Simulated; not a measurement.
# NbN: stress in a strained cell

Aim: deform NbN (equal xx and yy strain of -2 %) and compute stress, forces and field gradients with LAPW, PAW and all-electron datasets made for the crystal.

Program: an electronic-structure code. Level of theory: DFT PBEsol, scalar-relativistic. These are calculated values, not measurements.

## (1) The starting structure

Symmetry: Fm-3m, No. 225, cubic system. Conventional cell: a = 4.389 Å, b = 4.389 Å, c = 4.389 Å, α = 90.00°, β = 90.00°, γ = 90.00°. Around Nb (site symmetry m-3m) lie 6 N at 2.19 Å. Around N (site symmetry m-3m) lie 6 Nb at 2.19 Å.

Coordinates:

```
Nb N
1.0
     0.00000    2.19450    2.19450
     2.19450    0.00000    2.19450
     2.19450    2.19450    0.00000
Nb N
1 1
Direct
  0.50000 0.50000 0.50000
  0.00000 0.00000 0.00000
```

Atoms are numbered in the order of the input: Nb1, N2.

## (2) The deformed structure

Space group Fm-3m before, I4/mmm after.

## (3) LAPW, all electrons

File input.yaml:

```yaml
crystal:
  lattice:
    - [0.0, 2.15061, 2.1945]
    - [2.15061, 0.0, 2.1945]
    - [2.15061, 2.15061, 0.0]
  atoms:
    - { symbol: Nb, position: [0.5, 0.5, 0.5] }
    - { symbol: "N", position: [0.0, 0.0, 0.0] }
kpoints:
  mp_grid: { grid: [14, 14, 14] }
  band_path:
    path:
      - [0.0, 0.0, 0.0]
      - [0.0, 0.5, 0.5]
      - [0.25, 0.75, 0.5]
      - [0.0, 0.5, 0.0]
      - [0.0, 0.0, 0.0]
      - [0.5, 0.5, 0.0]
      - [0.37005, 0.62995, 0.0]
      - [-0.37005, 0.37005, 0.0]
      - [0.0, 0.0, 0.0]
    npoints: 5
scf:
  occupations: { method: fermi_dirac, width: 0.08 }
hamiltonian:
  xc: pbesol
  pseudopotentials: { kind: all_electron, lapw: { basis_error: 0.001 } }
output:
  forces: true
  stress: true
  eigenvalues: true
```

Command:

```bash
$ dft run input.yaml --threads 1 --pin off --max-ram 3072MiB --backend cpu --events-out ev --progress --plain --runs-dir out
```

## (4) PAW with frozen cores

File input.yaml:

```yaml
crystal:
  lattice:
    - [0.0, 2.15061, 2.1945]
    - [2.15061, 0.0, 2.1945]
    - [2.15061, 2.15061, 0.0]
  atoms:
    - { symbol: Nb, position: [0.5, 0.5, 0.5] }
    - { symbol: "N", position: [0.0, 0.0, 0.0] }
kpoints:
  mp_grid: { grid: [14, 14, 14] }
scf:
  occupations: { method: fermi_dirac, width: 0.08 }
hamiltonian:
  xc: pbesol
  pseudopotentials: { kind: paw }
output:
  forces: true
  stress: true
  eigenvalues: true
  efg: { contact_densities: true }
  write_density: true
  write_potential: true
  elf: true
  volumetric_format: npy
```

## (5) Datasets made for this crystal

input.yaml: that of step 4 with these lines changed.

```diff
@@ -14,3 +14,3 @@
   xc: pbesol
-  pseudopotentials: { kind: paw }
+  pseudopotentials: { kind: all_electron, datasets: crystal }
 output:
@@ -20,5 +20 @@
   efg: { contact_densities: true }
-  write_density: true
-  write_potential: true
-  elf: true
-  volumetric_format: npy
```

(Steps that only read results are left out.)

Before running it: what results should come out? Wanted: pressure; largest shear or deviatoric stress.

As calculated:

```
                                 quantity                                              value
                                 pressure  LAPW 12.74, PAW 12.80, crystal datasets 12.74 GPa
largest shear or deviatoric stress (LAPW)                                           8.52 GPa
```

**Reading.** The largest part of the stress beyond the pressure is 8.52 GPa in size, in the zz component; the atoms are carried along and not relaxed. No run of the undeformed cell stands beside it, so the pressure holds what the given cell had before the change. PAW: stress within 0.07 GPa of LAPW. Crystal datasets: stress within 0.01 GPa of LAPW.

Timing: 3 timed runs behind this (inputs of 2 atoms) took 6 to 38 s of wall time each, on one thread of Intel Xeon Platinum 8488C (Sapphire Rapids). The hosts were shared, and the program was a development build.
